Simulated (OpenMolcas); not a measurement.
# Ir²⁺ among point charges: CASSCF and CASPT2 levels and susceptibility

How does a field of 5 point charges split the states of Ir²⁺, and what χT follows?

The numbers are computed with OpenMolcas 26.06 (state-averaged CASSCF and CASPT2, spin-orbit coupling by RASSI with atomic mean-field integrals), except any that are marked as measured or tabulated.

## 1. Starting point

- Species: Ir²⁺ (iridium, Z = 77, 75 electrons)
- Basis: ANO-RCC-VTZP [8s7p5d3f1g], 84 functions
- Scalar Hamiltonian: DKH2, point nucleus
- Inactive shells: 1s 2s 2p 3s 3p 3d 4s 4p 4d 4f 5s 5p
- Active space: 7 electrons in 5 orbitals (5d)
- Some configurations of this space: 5d⁷
- Orbitals: optimised for each spin and parity, averaged over all roots

The outer shells:

5d7
```
5d [↑↓][↑↓][↑ ][↑ ][↑ ]
```

The ion sits among 5 point charges of -1.6 e arranged as a square pyramid (C4v), 2.18 Å from the ion, with the axial distance 2.507 Å.

Each step is its own input file, run in one work folder so that later steps find the files of earlier ones. Labels, J, g values, rates, χT and fits are worked out afterwards by a script from the matrices that RASSI stores.

## 2. One- and two-electron integrals

Input file a.inp:

```
&GATEWAY
Coord
1

Ir 0.0 0.0 0.0
Basis=ANO-RCC-VTZP
Group=NoSym
NoMove
AngMom=0.0 0.0 0.0
AMFI
XField
5 Angstrom 0
2.180000 0.000000 0.000000 -1.600000
0.000000 2.180000 0.000000 -1.600000
-2.180000 0.000000 0.000000 -1.600000
0.000000 -2.180000 0.000000 -1.600000
0.000000 0.000000 2.507000 -1.600000
&SEWARD
```

Run with:

```console
$ OMP_NUM_THREADS=1 MOLCAS_MEM=1689 MOLCAS_PROJECT=a pymolcas a.inp > a.log
```

The log of the run:

```text
Basis set label: IR.ANO-RCC...8S7P5D3F1G.

      Electronic valence basis set:
      ------------------
      Associated Effective Charge  77.000000 au
      Associated Actual Charge     77.000000 au
      Nuclear Model: Point charge

      Shell  nPrim  nBasis  Cartesian Spherical Contaminant
         s      24       8        X
         p      21       7        X
         d      15       5                 X
         f      11       3                 X
         g       4       1                 X
                  Relativistic Douglas-Kroll-Hess integrals:
                    - DKH order of Hamiltonian: 2
                    - DKH order of Properties : 0
                  Atomic mean-field integrals
```

## 3. CASSCF: quartets, 10 roots

Input file a.inp:

```
&RASSCF
FileOrb=start.orb
Symmetry=1
Spin=4
nActEl=7 0 0
Inactive=34
Ras2=5
CIRoot=10 10 1
SDav=10
CIMx=300
Iter=120 100
PrWF=0.3
OrbListing=Nothing
MaxOrb=0
>>> COPY $Project.JobIph JOB001
```

start.orb holds the contracted functions of the basis, ordered by shell, or the orbitals of the step before.

The log of the run, cut to the lines that bear on the results:

```text
[...]
      Number of active orbitals                  5
[...]
      Spin quantum number                      1.5
[...]
      Active orbitals                            5
[...]
      Number of CSFs                            10
      Number of root(s) required                10
[...]
      Convergence after 12 iterations
[...]
      Natural orbitals and occupation numbers for root  1
      sym 1:   1.000000   1.971024   1.971024   1.028976   1.028976
      Natural orbitals and occupation numbers for root  2
      sym 1:   1.000000   1.028976   1.971024   1.971024   1.028976
      Natural orbitals and occupation numbers for root  3
      sym 1:   2.000000   1.000000   2.000000   1.000000   1.000000
::    RASSCF root number  1 Total energy: -17813.67655342
::    RASSCF root number  2 Total energy: -17813.67655342
::    RASSCF root number  3 Total energy: -17813.67066771
[...]
::    RASSCF root number  7 Total energy: -17813.63955737
::    RASSCF root number  8 Total energy: -17813.59841169
::    RASSCF root number  9 Total energy: -17813.59841169
::    RASSCF root number 10 Total energy: -17813.54556833
```

## 4. CASSCF: doublets, 40 roots

Input file a.inp:

```
&RASSCF
FileOrb=start.orb
Symmetry=1
Spin=2
nActEl=7 0 0
Inactive=34
Ras2=5
CIRoot=40 40 1
SDav=40
CIMx=300
Iter=120 100
PrWF=0.3
OrbListing=Nothing
MaxOrb=0
>>> COPY $Project.JobIph JOB002
```

Run with:

```console
$ OMP_NUM_THREADS=1 MOLCAS_MEM=1689 MOLCAS_PROJECT=a pymolcas a.inp > a.log
```

The log of the run, cut to the lines that bear on the results:

```text
[...]
      Number of active orbitals                  5
[...]
      Spin quantum number                      0.5
[...]
      Active orbitals                            5
[...]
      Number of CSFs                            40
      Number of root(s) required                40
[...]
      Convergence after 10 iterations
[...]
      Natural orbitals and occupation numbers for root  1
      sym 1:   1.939322   1.925094   0.151402   1.925094   1.059087
      Natural orbitals and occupation numbers for root  2
      sym 1:   1.985602   1.874250   0.182340   1.100733   1.857075
      Natural orbitals and occupation numbers for root  3
      sym 1:   1.100733   1.985602   0.182340   1.874250   1.857075
::    RASSCF root number  1 Total energy: -17813.64211447
::    RASSCF root number  2 Total energy: -17813.63508626
::    RASSCF root number  3 Total energy: -17813.63508626
[...]
::    RASSCF root number 27 Total energy: -17813.54558960
::    RASSCF root number 28 Total energy: -17813.52929679
::    RASSCF root number 29 Total energy: -17813.52428659
::    RASSCF root number 30 Total energy: -17813.52428659
```

## 5. State interaction with spin-orbit coupling

Input file a.inp:

```
&RASSI
NrOfJobIphs=2 10 40
1 2 3 4 5 6 7 8 9 10
1 2 3 4 5 6 7 8 9 10 11 12 13 14 15 16 17 18 19 20 21 22 23 24 25 26 27
28 29 30 31 32 33 34 35 36 37 38 39 40
IphNames
JOB001
JOB002
EJob
SpinOrbit
DIPRint=1.0
SOCoupling=1000.0
Subsets=2
Property=9
'ANGMOM' 1 'ANGMOM' 2 'ANGMOM' 3 'MLTPL  1' 1 'MLTPL  1' 2 'MLTPL  1' 3
'AMFI' 1 'AMFI' 2 'AMFI' 3
SOProperty=3
'ANGMOM' 1 'ANGMOM' 2 'ANGMOM' 3
```

Run with:

```console
$ OMP_NUM_THREADS=1 MOLCAS_MEM=1689 MOLCAS_PROJECT=a pymolcas a.inp > a.log
```

The log of the run:

```text
SPIN-FREE ENERGIES:
  (Shifted by EMIN (a.u.) =     -17813.6765534204)

 SF State       Relative EMIN(au)   Rel lowest level(eV)    D:o, cm**(-1)      L_eff

     1             0.0000000000        0.0000000000              0.0000         2.5
     2             0.0000000000        0.0000000000              0.0000         2.5
     3             0.0058857093        0.1601583103           1291.7639         2.8
     4             0.0066710559        0.1815286797           1464.1275         2.7
     5             0.0340903794        0.9276464814           7481.9735         2.7
     6             0.0340903794        0.9276464814           7481.9735         2.7
    11             0.0344389545        0.9371316941           7558.4769         3.7
     7             0.0369960518        1.0067138560           8119.6948         2.8
    12             0.0414671621        1.1283789633           9100.9901         4.1
    13             0.0414671621        1.1283789633           9100.9901         4.1
    14             0.0500617508        1.3622496385          10987.2843         2.4
    15             0.0542861614        1.4772017058          11914.4353         3.9
    16             0.0551472726        1.5006337356          12103.4273         3.7
    17             0.0606641055        1.6507544073          13314.2322         4.4
    18             0.0606641055        1.6507544073          13314.2322         4.4
    19             0.0772762126        2.1027928686          16960.1683         3.8
     8             0.0781417263        2.1263446958          17150.1266         1.9
     9             0.0781417263        2.1263446958          17150.1266         1.9
    20             0.0784732660        2.1353663507          17222.8911         3.3
    21             0.0784732660        2.1353663507          17222.8911         3.3
    22             0.0799930418        2.1767215581          17556.4434         4.1
    23             0.0884206062        2.4060472685          19406.0800         4.6
    24             0.0893245200        2.4306440137          19604.4661         3.8
    25             0.0893245200        2.4306440137          19604.4661         3.8
    26             0.0934852344        2.5438628209          20517.6374         2.7
    27             0.0964000128        2.6231779824          21157.3573         3.6
    28             0.0976525958        2.6572625023          21432.2675         3.1
    29             0.0982792817        2.6743154953          21569.8091         3.5
    30             0.0982792817        2.6743154953          21569.8091         3.5
    31             0.1096435158        2.9835520567          24063.9702         2.8
    32             0.1096435158        2.9835520567          24063.9702         2.8
    33             0.1153443615        3.1386799711          25315.1612         3.9
    34             0.1174148237        3.1950201177          25769.5751         4.2
    35             0.1245046877        3.3879451469          27325.6204         3.6
    36             0.1245046877        3.3879451469          27325.6204         3.6
    37             0.1309638176        3.5637070245          28743.2356         3.3
    10             0.1309850905        3.5642858904          28747.9045         1.2
    38             0.1472566342        4.0070571493          32319.0955         4.2
    39             0.1522668292        4.1433915013          33418.7062         3.5
    40             0.1522668292        4.1433915013          33418.7062         3.5
Eigenvalues of complex Hamiltonian:
   -----------------------------------
  (Shifted by EMIN (a.u.) =     -17813.6765534204)

 SO State       Relative EMIN(au)   Rel lowest level(eV)    D:o, cm**(-1)     J-value

     1            -0.0302207459        0.0000000000              0.0000         3.7
     2            -0.0302207459        0.0000000000              0.0000         3.7
     3            -0.0287835285        0.0391086769            315.4328         4.1
     4            -0.0287835285        0.0391086769            315.4328         4.1
     5            -0.0257684755        0.1211524495            977.1604         3.3
     6            -0.0257684755        0.1211524495            977.1604         3.3
     7            -0.0180564387        0.3310076613           2669.7568         2.8
     8            -0.0180564387        0.3310076613           2669.7568         2.8
     9            -0.0114885974        0.5097277278           4111.2314         2.0
    10            -0.0114885974        0.5097277278           4111.2314         2.0
    11            -0.0010710589        0.7932033925           6397.6168         2.3
    12            -0.0010710589        0.7932033925           6397.6168         2.3
    13             0.0001759757        0.8271369329           6671.3093         2.1
    14             0.0001759757        0.8271369329           6671.3093         2.1
    15             0.0044023063        0.9421412465           7598.8816         2.5
    16             0.0044023063        0.9421412465           7598.8816         2.5
    17             0.0074330754        1.0246126760           8264.0586         1.8
    18             0.0074330754        1.0246126760           8264.0586         1.8
    19             0.0212060053        1.3993931895          11286.8673         1.8
    20             0.0212060053        1.3993931895          11286.8673         1.8
    21             0.0243313876        1.4844391750          11972.8094         2.8
    22             0.0243313876        1.4844391750          11972.8094         2.8
    23             0.0316746731        1.6842601529          13584.4743         2.3
    24             0.0316746731        1.6842601529          13584.4743         2.3
    25             0.0357983115        1.7964700712          14489.5083         2.1
    26             0.0357983115        1.7964700712          14489.5083         2.1
    27             0.0359631550        1.8009556910          14525.6873         1.8
    28             0.0359631550        1.8009556910          14525.6873         1.8
    29             0.0368743921        1.8257517149          14725.6807         2.4
    30             0.0368743921        1.8257517149          14725.6807         2.4
    31             0.0396133274        1.9002819412          15326.8075         2.4
    32             0.0396133274        1.9002819412          15326.8075         2.4
    33             0.0433944783        2.0031722981          16156.6742         2.0
    34             0.0433944783        2.0031722981          16156.6742         2.0
    35             0.0462509087        2.0808997314          16783.5882         2.3
    36             0.0462509087        2.0808997314          16783.5882         2.3
    37             0.0481361616        2.1322000760          17197.3534         2.6
    38             0.0481361616        2.1322000760          17197.3534         2.6
    39             0.0549345606        2.3171939365          18689.4295         3.3
    40             0.0549345606        2.3171939365          18689.4295         3.3
    41             0.0625468793        2.5243356796          20360.1403         2.9
Weights of the five most important spin-orbit-free states for each spin-orbit state.

 SO State  Total energy (au)           Spin-free states, spin, and weights
 -------------------------------------------------------------------------------------------------------
    1        -0.030221       2 1.5  0.3070    1 1.5  0.3070    3 1.5  0.1435    4 1.5  0.1181   12 0.5  0.0197
    2        -0.030221       2 1.5  0.3070    1 1.5  0.3070    3 1.5  0.1435    4 1.5  0.1181   12 0.5  0.0197
    3        -0.028784       4 1.5  0.4124    1 1.5  0.2182    2 1.5  0.2182   11 0.5  0.0296    3 1.5  0.0289
    4        -0.028784       4 1.5  0.4124    1 1.5  0.2182    2 1.5  0.2182   11 0.5  0.0296    3 1.5  0.0289
    5        -0.025768       2 1.5  0.2917    1 1.5  0.2917    3 1.5  0.1619    7 1.5  0.0787   15 0.5  0.0484
    6        -0.025768       2 1.5  0.2917    1 1.5  0.2917    3 1.5  0.1619    7 1.5  0.0787   15 0.5  0.0484
    7        -0.018056       3 1.5  0.5235    7 1.5  0.1285   11 0.5  0.0668    6 1.5  0.0594    5 1.5  0.0594
    8        -0.018056       3 1.5  0.5235    7 1.5  0.1285   11 0.5  0.0668    6 1.5  0.0594    5 1.5  0.0594
    9        -0.011489       5 1.5  0.1868    6 1.5  0.1868    1 1.5  0.1554    2 1.5  0.1554   11 0.5  0.1108
   10        -0.011489       5 1.5  0.1868    6 1.5  0.1868    1 1.5  0.1554    2 1.5  0.1554   11 0.5  0.1108
   11        -0.001071       1 1.5  0.2399    2 1.5  0.2399   14 0.5  0.1377    5 1.5  0.1264    6 1.5  0.1264
   12        -0.001071       1 1.5  0.2399    2 1.5  0.2399   14 0.5  0.1377    5 1.5  0.1264    6 1.5  0.1264
```

These steps took 24 s in all on 1 thread of AMD EPYC 9R14 (Zen 4), shared host.

Spin-free states:

| state | degeneracy | E (cm-1) | free-ion L (%) |
| --- | --- | --- | --- |
| quartet | 2 | 0 | F (79) |
| quartet | 1 | 1292 | F (100) |
| quartet | 1 | 1464 | F (90) |
| quartet | 2 | 7482 | F (84) |
| doublet | 1 | 7558 | G (54) |
| quartet | 1 | 8120 | F (100) |
| doublet | 2 | 9101 | H (52) |
| doublet | 1 | 10987 | P (61) |
| doublet | 1 | 11914 | G (44) |
| doublet | 1 | 12103 | G (51) |
| doublet | 2 | 13314 | H (58) |
| doublet | 1 | 16960 | H (40) |
| quartet | 2 | 17150 | P (63) |
| doublet | 2 | 17223 | H (34) |
| doublet | 1 | 17556 | G (76) |
| doublet | 1 | 19406 | H (80) |
| doublet | 2 | 19604 | G (75) |
| doublet | 1 | 20518 | D (46) |
| doublet | 1 | 21157 | G (67) |
| doublet | 1 | 21432 | D (64) |
| doublet | 2 | 21570 | D (39) |
| doublet | 2 | 24064 | P (48) |
| doublet | 1 | 25315 | G (57) |
| doublet | 1 | 25770 | H (72) |

With spin-orbit coupling:

| E (cm-1) | Degeneracy | 2S+1 | g |
| --- | --- | --- | --- |
| 0.0 | 2 | 4 | 2.85 3.30 3.30 |
| 315.4 | 2 | 4 | 1.04 5.82 5.82 |
| 977.2 | 2 | 4 | 2.52 2.52 5.56 |
| 2670 | 2 | 4 | 1.10 1.10 7.60 |
| 4111 | 2 | 4 | 1.16 1.16 8.39 |
| 6398 | 2 | 4 | 3.28 3.28 3.92 |
| 6671 | 2 | 4 | 0.22 0.22 2.33 |
| 7599 | 2 | 4 | 0.48 3.23 3.23 |
| 8264 | 2 | 4 | 0.32 0.32 0.38 |
| 11287 | 2 | 4 | 1.32 1.32 4.69 |
| 11973 | 2 | 4 | 0.45 3.92 3.92 |
| 13584 | 2 | 4 | 1.83 1.83 2.29 |
| 14490 | 2 | 2 | 0.77 1.73 1.73 |
| 14526 | 2 | 4 | 0.41 0.80 0.80 |
| 14726 | 2 | 4 | 0.27 0.27 0.27 |
| 15327 | 2 | 4 | 0.55 1.41 1.41 |
| 16157 | 2 | 4 | 2.26 2.26 2.59 |
| 16784 | 2 | 2 | 0.33 2.28 2.28 |
| 17197 | 2 | 2 | 1.64 1.64 6.09 |
| 18689 | 2 | 2 | 0.66 3.54 3.54 |
| 20360 | 2 | 2 | 0.38 1.88 1.88 |
| 21232 | 2 | 4 | 1.13 1.41 1.41 |
| 21338 | 2 | 2 | 1.03 2.44 2.44 |
| 21818 | 2 | 2 | 1.43 1.43 4.37 |

The table of states holds 24 of 37 computed; the rest, higher up, is left out. Principal g values are given for doublets only; a zero marks a field direction without first-order Zeeman splitting.

Powder χT (cm³ K/mol): 0.96 at 2 K, 0.99 at 5 K, 1.05 at 10 K, 1.16 at 20 K, 1.49 at 50 K, 2.04 at 100 K, 2.53 at 150 K, 2.91 at 200 K, 3.20 at 250 K, 3.41 at 300 K.

Orbitals of the lowest block (energies include the constant potential of the surroundings):

| shell | space | energy (hartree) | mean occupation | ⟨r²⟩ (bohr²) |
| --- | --- | --- | --- | --- |
| 1s | inactive | -2805.1068 | 2.000 | 0.000388 |
| 2s | inactive | -495.5556 | 2.000 | 0.00633 |
| 2p | inactive | -432.4235 | 6.000 | 0.00529 |
| 3s | inactive | -117.4651 | 2.000 | 0.0413 |
| 3p | inactive | -98.5597 | 6.000 | 0.0421 |
| 3d | inactive | -76.7404 | 10.000 | 0.0352 |
| 4s | inactive | -25.4390 | 2.000 | 0.203 |
| 4p | inactive | -19.0923 | 6.000 | 0.229 |
| 4d | inactive | -10.9450 | 10.000 | 0.264 |
| 4f | inactive | -1.8832 | 14.000 | 0.342 |
| 5s | inactive | -3.0752 | 2.000 | 1.11 |
| 5p | inactive | -1.3166 | 6.000 | 1.46 |
| 5d | RAS2 |  | 7.000 | 3.54 |

## 6. CASPT2: IPEA 0.25, imaginary shift 0.1 (closed shells correlated: 4f 5s 5p)

Input file a.inp:

```
>>> COPY JOB001 $Project.JobIph
&CASPT2
Multistate=10 1 2 3 4 5 6 7 8 9 10
NoMult
Frozen=23
IPEA=0.25
Imaginary=0.1
MaxIter=60
WThr=0.0 0.3 0.05
PrWF=0.5
NoMix
>>> COPY JOB002 $Project.JobIph
&CASPT2
Multistate=40 1 2 3 4 5 6 7 8 9 10 11 12 13 14 15 16 17 18 19 20 21 22
23 24 25 26 27 28 29 30 31 32 33 34 35 36 37 38 39 40
NoMult
Frozen=23
IPEA=0.25
Imaginary=0.1
MaxIter=60
WThr=0.0 0.3 0.05
PrWF=0.5
NoMix
```

The log of the run, cut to the lines that bear on the results:

```text
[...]
      Active orbitals                            5
[...]
      E2 (Variational):          -0.6232634562
      Total energy:          -17814.2998168766
[...]
::    CASPT2 Root  1     Total energy: -17814.29981688
::    CASPT2 Root  2     Total energy: -17814.29981692
[...]
::    CASPT2 Root 27     Total energy: -17814.17907379
::    CASPT2 Root 28     Total energy: -17814.16069328
::    CASPT2 Root 29     Total energy: -17814.15746672
::    CASPT2 Root 30     Total energy: -17814.15746674
```

Time for this run: 40 s (1 thread of AMD EPYC 9R14 (Zen 4), shared host).

SS-CASPT2: lowest energy less the reference's lowest, -0.6233 hartree; reference weights 0.888 to 0.910.

States without spin-orbit coupling:

| state | degeneracy | E (cm-1) | free-ion L (%) |
| --- | --- | --- | --- |
| quartet | 2 | 0 | F (79) |
| quartet | 1 | 1581 | F (100) |
| quartet | 1 | 4151 | F (90) |
| doublet | 2 | 7694 | H (52) |
| quartet | 1 | 8885 | F (100) |
| quartet | 2 | 8910 | F (84) |
| doublet | 1 | 9062 | G (54) |
| doublet | 1 | 9128 | G (44) |
| doublet | 1 | 10055 | P (61) |
| doublet | 2 | 12035 | H (58) |
| doublet | 1 | 12635 | G (51) |
| doublet | 1 | 14143 | H (40) |
| doublet | 2 | 14604 | H (34) |
| doublet | 1 | 15754 | G (76) |
| doublet | 1 | 16522 | D (46) |
| quartet | 2 | 17212 | P (63) |
| doublet | 1 | 17253 | H (80) |
| doublet | 2 | 18514 | G (75) |
| doublet | 1 | 18780 | G (67) |
| doublet | 2 | 19894 | D (39) |
| doublet | 1 | 21703 | D (64) |
| doublet | 2 | 22408 | P (48) |
| doublet | 1 | 23563 | G (57) |
| doublet | 1 | 23785 | H (72) |

With spin-orbit coupling:

```
E (cm-1)  Degeneracy  2S+1               g
       0           2     4  2.40 2.40 3.20
     770           2     4  1.51 1.51 6.00
    1150           2     4  0.53 5.32 5.32
    3010           2     4  0.84 0.84 7.69
    4630           2     4  1.23 1.23 7.33
    6730           2     4  2.44 2.44 5.65
    6730           2     4  0.51 0.90 0.90
    8830           2     4  1.68 1.80 1.80
    8960           2     4  0.06 0.77 0.77
   11950           2     4  0.01 3.72 3.72
   12260           2     4  1.43 1.43 4.29
   13610           2     2  2.30 2.30 3.24
   13700           2     2  1.97 1.97 2.97
   14300           2     2  0.79 1.96 1.96
   15120           2     4  0.75 0.97 0.97
   15400           2     4  0.41 0.99 0.99
   15560           2     2  0.20 0.20 3.72
   16690           2     4  2.22 2.22 2.41
   16870           2     2  1.36 1.36 2.35
   16980           2     2  0.68 2.61 2.61
   19400           2     2  0.06 2.00 2.00
   20420           2     2  0.24 0.24 0.81
   20660           2     2  1.41 1.41 3.98
   21170           2     4  0.39 1.64 1.64
```

Powder χT (cm³ K/mol): 0.69 at 2 K, 0.71 at 5 K, 0.73 at 10 K, 0.79 at 20 K, 0.94 at 50 K, 1.20 at 100 K, 1.46 at 150 K, 1.72 at 200 K, 1.96 at 250 K, 2.20 at 300 K.

## 7. The methods side by side

A. CASSCF
B. SS-CASPT2, IPEA 0.25, imaginary shift 0.1 (closed shells correlated: 4f 5s 5p)

| method | ground state | first state of that spin (cm-1) | first gap with spin-orbit (cm-1) | χT at 300 K |
| --- | --- | --- | --- | --- |
| A | quartet | quartet 1292 | 315.4 | 3.41 |
| B | quartet | quartet 1581 | 765.9 | 2.20 |

## 8. What came out

| quantity | value |
| --- | --- |
| method | SS-CASPT2, IPEA 0.25, imaginary shift 0.1 (closed shells correlated: 4f 5s 5p) |
| spin-free ground state | quartet, 2-fold in its orbital part |
| first state of the same spin within the active space | quartet at 1580 cm⁻¹ |
| lowest level | 2-fold, g = 2.40, 2.40, 3.20 |
| next level | 765.9 cm⁻¹ |
| χT at 300 K | 2.20 cm³ K/mol |
| effective moment at 300 K | 4.19 μB |

Cost by method:

| method | time of its own steps | time with the reference |
| --- | --- | --- |
| A. CASSCF | 24 s | 24 s |
| B. SS-CASPT2, IPEA 0.25, imaginary shift 0.1, +4f 5s 5p | 40 s | 63 s |

Times are of one thread on a shared host.

In words: The spin-free ground state (quartet) comes to 79 % from free-ion F terms and keeps the highest spin of the shell. χT at 300 K is 2.20, against 1.88 cm³ K/mol for the spin alone, so orbital moment adds to it. An active space of the d shell alone favours high spin; real ions in strong fields can be low spin. The field of point charges can differ much from that of real complexes. With metal d orbitals alone active, the gaps between spin states are rough; where two lie within a few thousand cm-1, their order is open. This is an electrostatic model: the charges have no orbitals.
